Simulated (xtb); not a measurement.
# C2H4BClS (SMILES BSC(=C)Cl) at GFN0-xTB

Aim: the vertical singlet–triplet gap of C2H4BClS at GFN0-xTB, from 2 runs. 

Program for the calculation: xtb 6.7.1.

3 further runs of the same task are left out: 3 set aside as unsound or not needed.

## (1) Starting point

C2H4BClS has 9 atoms, charge 0, and is taken as a singlet. As SMILES, `BSC(=C)Cl`. The shape is that of a PBE0-D4/def2-TZVP optimisation. This is one conformer, not always the lowest.

Bond lengths: B1–S2 1.754 Å, S2–C3 1.768 Å, C3–C4 1.327 Å, C3–Cl5 1.717 Å, B1–H6 1.192 Å, B1–H7 1.186 Å, C4–H8 1.083 Å, C4–H9 1.082 Å. Angles: B1–S2–C3 109.9°, S2–C3–C4 119.0°, S2–C3–Cl5 119.9°, C4–C3–Cl5 121.0°, S2–B1–H6 112.8°, S2–B1–H7 123.4°, C3–C4–H8 120.0°, C3–C4–H9 121.2°, H6–B1–H7 123.8°, H8–C4–H9 118.8°.

## (2) Energy and gradient at GFN0-xTB

File .CHRG:

```
0
```

File .UHF:

```
0
```

File coord:

```
$coord
      0.273632342846     -0.125477814675     -4.049683085073  b
     -0.768173669660      1.493072611067     -1.350965206495  s
      0.078801579397     -0.209003709384      1.395940688261  c
     -0.573153933599      0.700899419624      3.639801488642  c
      1.724564061333     -2.992381318345      1.133457729551  cl
     -0.250388711513      0.942217445738     -5.962085923194  h
      1.380255961427     -2.073218531327     -3.971637396126  h
     -1.611558439081      2.459667523813      3.769058755566  h
     -0.086927401733     -0.283269946081      5.363798632138  h
$end
```

Launch:

```bash
$ xtb --grad --gfn 0 -- coord | tee xtb.out
```

What it wrote:

```text
* xtb version 6.7.1
[...]
          :  # basis functions                  40          :
[...]
          :  # electrons                        28          :
[...]
 Zeroth order Hamiltonian       ...        0 min,  0.000 sec ( 11.015%)
[...]
         ::                     SUMMARY                     ::
         :::::::::::::::::::::::::::::::::::::::::::::::::::::
         :: total energy             -15.287711116426 Eh    ::
         :: gradient norm              0.023289589775 Eh/a0 ::
         :: HOMO-LUMO gap              3.781573691385 eV    ::
         ::.................................................::
         :: H0 energy                -15.411776852286 Eh    ::
         :: repulsion energy           0.147265951476 Eh    ::
         :: electrostat energy        -0.020522211233 Eh    ::
         :: -> Gsolv                   0.000000000000 Eh    ::
         ::    -> Gsasa                0.000000000000 Eh    ::
         ::    -> Gshift               0.000000000000 Eh    ::
         :: dispersion energy         -0.002678004383 Eh    ::
         :: short-range corr.         -0.000000000000 Eh    ::
         :: add. restraining           0.000000000000 Eh    ::
         :: total charge              -0.000000000000 e     ::
         :::::::::::::::::::::::::::::::::::::::::::::::::::::
[...]
        14        2.0000           -0.4029596             -10.9651 (HOMO)
        15                         -0.2639894              -7.1835 (LUMO)
[...]
     #   Z          covCN         q      C6AA      α(0)
     1   5 b        2.765    -0.133    40.795    10.417
     2  16 s        2.032     0.025   137.527    19.772
     3   6 c        2.845     0.128    26.571     8.421
     4   6 c        2.963    -0.354    40.168    10.363
     5  17 cl       1.028    -0.206   103.635    15.562
     6   1 h        0.931     0.089     1.886     2.147
     7   1 h        0.933     0.114     1.666     2.018
     8   1 h        0.925     0.158     1.336     1.808
     9   1 h        0.925     0.179     1.212     1.722
[...]
     #   Z sym  total        # sym  WBO       # sym  WBO       # sym  WBO
 ---------------------------------------------------------------------------
     1   5 b    2.915 --     2 s    1.097     7 h    0.879     6 h    0.873
     2  16 s    2.281 --     1 b    1.097     3 c    1.034
     3   6 c    3.893 --     4 c    1.809     2 s    1.034     5 cl   1.021
     4   6 c    3.960 --     3 c    1.809     9 h    0.974     8 h    0.972
     5  17 cl   1.220 --     3 c    1.021
     6   1 h    0.879 --     1 b    0.873
     7   1 h    0.893 --     1 b    0.879
     8   1 h    0.985 --     4 c    0.972
     9   1 h    0.989 --     4 c    0.974
 ---------------------------------------------------------------------------
[...]
          | TOTAL ENERGY              -15.287711116426 Eh   |
          | GRADIENT NORM               0.023289589775 Eh/α |
          | HOMO-LUMO GAP               3.781573691385 eV   |
           -------------------------------------------------
[...]
```

Standard error:

```text
normal termination of xtb
```

It took 0.056 s on 1 thread of AMD EPYC 7R43 (Zen 3), shared host.

## (3) The triplet: a single-point energy at GFN0-xTB

.CHRG is that of step 2.

File .UHF:

```
2
```

File mol.coord:

```
$coord
      0.273632342846     -0.125477814675     -4.049683085073  b
     -0.768173669660      1.493072611067     -1.350965206495  s
      0.078801579397     -0.209003709384      1.395940688261  c
     -0.573153933599      0.700899419624      3.639801488642  c
      1.724564061333     -2.992381318345      1.133457729551  cl
     -0.250388711513      0.942217445738     -5.962085923194  h
      1.380255961427     -2.073218531327     -3.971637396126  h
     -1.611558439081      2.459667523813      3.769058755566  h
     -0.086927401733     -0.283269946081      5.363798632138  h
$end
```

Launch:

```bash
$ xtb mol.coord --gfn0 --dipole --cma > mol.out 2> xtb.err
```

What it wrote:

```text
* xtb version 6.7.1
[...]
[WARNING] Please study the warnings concerning your input carefully
-1- prog_main_parseArguments: The use of '--gfn0' is discouraged, please use '--gfn 0' next time
########################################################################
[...]
          :  # basis functions                  40          :
[...]
          :  # electrons                        28          :
[...]
 Zeroth order Hamiltonian       ...        0 min,  0.000 sec ( 10.648%)
[...]
         ::                     SUMMARY                     ::
         :::::::::::::::::::::::::::::::::::::::::::::::::::::
         :: total energy             -15.148740840506 Eh    ::
         :: gradient norm              0.176298329366 Eh/a0 ::
         :: HOMO-LUMO gap              0.975837483407 eV    ::
         ::.................................................::
         :: H0 energy                -15.272806576366 Eh    ::
         :: repulsion energy           0.147265951476 Eh    ::
         :: electrostat energy        -0.020522211233 Eh    ::
         :: -> Gsolv                   0.000000000000 Eh    ::
         ::    -> Gsasa                0.000000000000 Eh    ::
         ::    -> Gshift               0.000000000000 Eh    ::
         :: dispersion energy         -0.002678004383 Eh    ::
         :: short-range corr.         -0.000000000000 Eh    ::
         :: add. restraining           0.000000000000 Eh    ::
         :: total charge              -0.000000000000 e     ::
         :::::::::::::::::::::::::::::::::::::::::::::::::::::
[...]
        15        1.0000           -0.2639894              -7.1835 (HOMO)
        16                         -0.2281280              -6.2077 (LUMO)
[...]
     #   Z          covCN         q      C6AA      α(0)
     1   5 b        2.765    -0.133    40.795    10.417
     2  16 s        2.032     0.025   137.527    19.772
     3   6 c        2.845     0.128    26.571     8.421
     4   6 c        2.963    -0.354    40.168    10.363
     5  17 cl       1.028    -0.206   103.635    15.562
     6   1 h        0.931     0.089     1.886     2.147
     7   1 h        0.933     0.114     1.666     2.018
     8   1 h        0.925     0.158     1.336     1.808
     9   1 h        0.925     0.179     1.212     1.722
[...]
          | TOTAL ENERGY              -15.148740840506 Eh   |
          | GRADIENT NORM               0.176298329366 Eh/α |
          | HOMO-LUMO GAP               0.975837483407 eV   |
           -------------------------------------------------
[...]
```

Standard error:

```text
normal termination of xtb
```

Wall time 0.055 s (1 thread of AMD EPYC 7R43 (Zen 3), shared host).

## (4) Summary of results

Level: GFN0-xTB.

| quantity | value |
| --- | --- |
| singlet: total energy | -15.28771 Eh |
| singlet: dipole moment | 1.29 D |
| singlet: HOMO energy | -10.97 eV |
| singlet: LUMO energy | -7.18 eV |
| singlet: HOMO–LUMO gap | 3.78 eV |
| singlet: dispersion energy | -7.03 kJ/mol |
| singlet: largest force on an atom | 0.746 eV/Å |
| singlet: mean polarisability (D4 model) | 72.2 bohr³ |
| triplet: total energy | -15.14874 Eh |
| triplet: dipole moment | 1.03 D |
| triplet: HOMO energy (partly filled) | -7.18 eV |
| triplet: LUMO energy | -6.21 eV |
| triplet: dispersion energy | -7.03 kJ/mol |
| triplet: mean polarisability (D4 model) | 72.2 bohr³ |
| vertical energy of the triplet above the singlet | 3.782 eV |

In words: The method runs without spin polarisation, so open shells lack the exchange term that lowers high spin: such gaps come out too high and can have the wrong sign. The largest force (singlet) is 0.75 eV/Å: the shape isn't a stationary point for this species at this level. At this shape the triplet lies 3.78 eV (365 kJ/mol) above the singlet.
